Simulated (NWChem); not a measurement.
# trans-1,3,3,3-tetrafluoropropene (C$_{3}$H$_{2}$F$_{4}$); SMILES F/C=C/C(F)(F)F

```xyz
9

F     -0.1400    -2.8637     0.0008
C      0.2974    -1.6047    -0.0031
C     -0.5385    -0.5569     0.0068
C     -0.0367     0.8507     0.0008
F     -0.4777     1.5250    -1.0898
F     -0.4766     1.5329     1.0868
F      1.3181     0.9156    -0.0005
H      1.3969    -1.5232    -0.0147
H     -1.6294    -0.6948     0.0186
```
Atoms are numbered in this order, from 1.

Computed with NWChem. Pople sets run with spherical d functions. STO-3G and 3-21G are far too small for this property and stand as cheap habits. All runs use the structure optimised with PBE-D3(BJ)/def2-SVP. B3LYP is NWChem's, with the RPA form of VWN correlation. Field at 589 nm.

```tsv
level	isotropic polarisability (bohr³)	anisotropy (bohr³)	relative time
B3LYP/STO-3G	20.1	19.0	1
B3LYP/6-31G*	33.1	21.8	6
B3LYP/def2-SVP	33.1	20.4	6
```

Relative times are rough (shared machine, one core).
